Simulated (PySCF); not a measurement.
# F2ORu (triplet): changing the method

What do other methods print for F2ORu (triplet)?

Computed with PySCF 2.14.0. Level: method and basis as typed in the scripts.

1 further run of the same task is left out (for a known fault of the program). Runs told in other sessions of the task aren't counted.

## 1. Starting geometry

F2ORu (triplet): 4 atoms, charge 0, spin multiplicity 3.

Bond lengths: Ru1–O2 1.653 Å, Ru1–F3 1.838 Å, Ru1–F4 1.838 Å. Angles: O2–Ru1–F3 118.0°, O2–Ru1–F4 118.0°, F3–Ru1–F4 124.0°.

## 2. The run that the others are compared with

Contents of input.py:

```python
from pyscf import gto, scf, mp

mol = gto.M(
    atom='Ru -0.0198 -0.0343 0; O -0.8462 -1.4656 0; F 1.8168 -0.0977 0; F -0.993 1.5246 0',
    basis='lanl2dz',
    ecp={'Ru': 'lanl2dz'},
    charge=0,
    spin=2,
    verbose=3,
)
mf = scf.UHF(mol)
mf.kernel()
mp.MP2(mf, frozen=3).kernel()
mf.dip_moment()
print('orbital energies (hartree):', [e[max(0, n-3):n+3].round(4) for e, n in zip(mf.mo_energy, mol.nelec)])
```

Launch:

```bash
$ OMP_NUM_THREADS=1 python input.py
```

Standard output:

```text
WARN: HOMO 0.068531996955055 >= LUMO 0.068123214805432

WARN: HOMO -0.870245139600112 >= LUMO -1.0697029007943

converged SCF energy = -366.761155874627  <S^2> = 2.0821355  2S+1 = 3.0542662
E(UMP2) = -367.351288138929  E_corr = -0.590132264302038
E(SCS-UMP2) = -367.313759703926  E_corr = -0.552603829299356
Dipole moment(X, Y, Z, Debye): -0.35027, -0.60726,  0.00000
orbital energies (hartree): [array([-0.5497, -0.548 , -0.5262, -0.0315, -0.026 ,  0.0418]), array([-0.5877, -0.546 , -0.5144, -0.0293, -0.0195,  0.0201])]
```

It took 2.3 s on 1 thread of Arm Neoverse N1, shared host; peak memory 0.13 GiB.

In short: E(SCF) = -366.761156 Eh, E(MP2) − E(SCF) = -0.59013 Eh, ⟨S²⟩ = 2.082, μ = 0.70 D (of the SCF density).

No search for the lowest state was made; open d or f shells can end in a higher solution. The triplet is typed in the script; nothing here shows that it is the ground state.

## 3. CASCI (ROHF)

Edit 1 changes step after the SCF: mp2 → casci; SCF type: UHF → ROHF; active space: none → 6 electrons in 5 orbitals.

Contents of input.py:

```python
from pyscf import gto, scf, mcscf

mol = gto.M(
    atom='Ru -0.0198 -0.0343 0; O -0.8462 -1.4656 0; F 1.8168 -0.0977 0; F -0.993 1.5246 0',
    basis='lanl2dz',
    ecp={'Ru': 'lanl2dz'},
    charge=0,
    spin=2,
    verbose=3,
)
mf = scf.ROHF(mol)
mf.kernel()
mc = mcscf.CASCI(mf, 5, 6)
mc.kernel()
mc.analyze()
mf.dip_moment()
print('orbital energies (hartree):', mf.mo_energy[..., max(0, mol.nelec[1]-3):mol.nelec[0]+3].round(4))
```

Launch:

```bash
$ OMP_NUM_THREADS=1 python input.py
```

Standard output:

```text
converged SCF energy = -366.719423499598
CASCI E = -366.740519877653  E(CI) = -9.30701757632698  S^2 = 2.0000000
Dipole moment(X, Y, Z, Debye): -0.06652, -0.11578, -0.00000
orbital energies (hartree): [-0.5882 -0.5428 -0.4818 -0.3285 -0.3086 -0.0108 -0.0045  0.0432]
```

Wall time 2 s (1 thread of Arm Neoverse N1, shared host); peak memory 0.13 GiB.

Outcome: E(SCF) = -366.719423 Eh (+1.1356 eV from the base), E(CAS) − E(SCF) = -0.02110 Eh, μ = 0.13 D (of the SCF density).

## 4. NEVPT2 (ROHF)

Edit 2 changes step after the SCF: mp2 → nevpt2; SCF type: UHF → ROHF; active space: none → 8 electrons in 8 orbitals.

Contents of input.py:

```python
from pyscf import gto, scf, mcscf, mrpt

mol = gto.M(
    atom='Ru -0.0198 -0.0343 0; O -0.8462 -1.4656 0; F 1.8168 -0.0977 0; F -0.993 1.5246 0',
    basis='lanl2dz',
    ecp={'Ru': 'lanl2dz'},
    charge=0,
    spin=2,
    verbose=3,
)
mf = scf.ROHF(mol)
mf.kernel()
mc = mcscf.CASSCF(mf, 8, 8)
mc.kernel()
mc.analyze()
mrpt.NEVPT(mc).kernel()
mf.dip_moment()
print('orbital energies (hartree):', mf.mo_energy[..., max(0, mol.nelec[1]-3):mol.nelec[0]+3].round(4))
```

Launch:

```bash
$ OMP_NUM_THREADS=1 python input.py
```

Standard output:

```text
converged SCF energy = -366.719423499598
CASSCF energy = -366.930458842097
CASCI E = -366.930458842097  E(CI) = -18.3460786548947  S^2 = 2.0000000
Sr    (-1)',   E = -0.01269353793524
Si    (+1)',   E = -0.00370633005297
Sijrs (0)  ,   E = -0.23361239221799
Sijr  (+1) ,   E = -0.05278185745887
Srsi  (-1) ,   E = -0.01959491681812
Srs   (-2) ,   E = -0.00615449938892
Sij   (+2) ,   E = -0.01756603099647
Sir   (0)' ,   E = -0.03500183496637
Nevpt2 Energy = -0.381111399834948
Dipole moment(X, Y, Z, Debye): -0.06652, -0.11578, -0.00000
orbital energies (hartree): [-0.5882 -0.5428 -0.4818 -0.3285 -0.3086 -0.0108 -0.0045  0.0432]
```

Wall time 19 s (1 thread of Arm Neoverse N1, shared host).

This run: E(SCF) = -366.719423 Eh (+1.1356 eV from the base), E(CAS) − E(SCF) = -0.21104 Eh, NEVPT2 = -0.38111 Eh, μ = 0.13 D (of the SCF density).

## 5. Side by side

| run | E(SCF) (hartree) | from base (eV) | SCF dipole (D) | after the SCF |
| --- | --- | --- | --- | --- |
| base | -366.761156 | 0 | 0.70 | MP2 correlation -16.058 eV, core frozen |
| CASCI (ROHF) | -366.719423 | +1.1356 | 0.13 | CASCI correlation -0.574 eV |
| NEVPT2 (ROHF) | -366.719423 | +1.1356 | 0.13 | NEVPT2 correlation -16.113 eV (from the SCF energy, the CASSCF gain included) |

Wall time on 1 thread of Arm Neoverse N1, shared host, start-up included: base 2.3 s; CASCI (ROHF) 2 s; NEVPT2 (ROHF) 19 s.

The dearest run is “NEVPT2 (ROHF)”, at 19 s against 2.3 s.
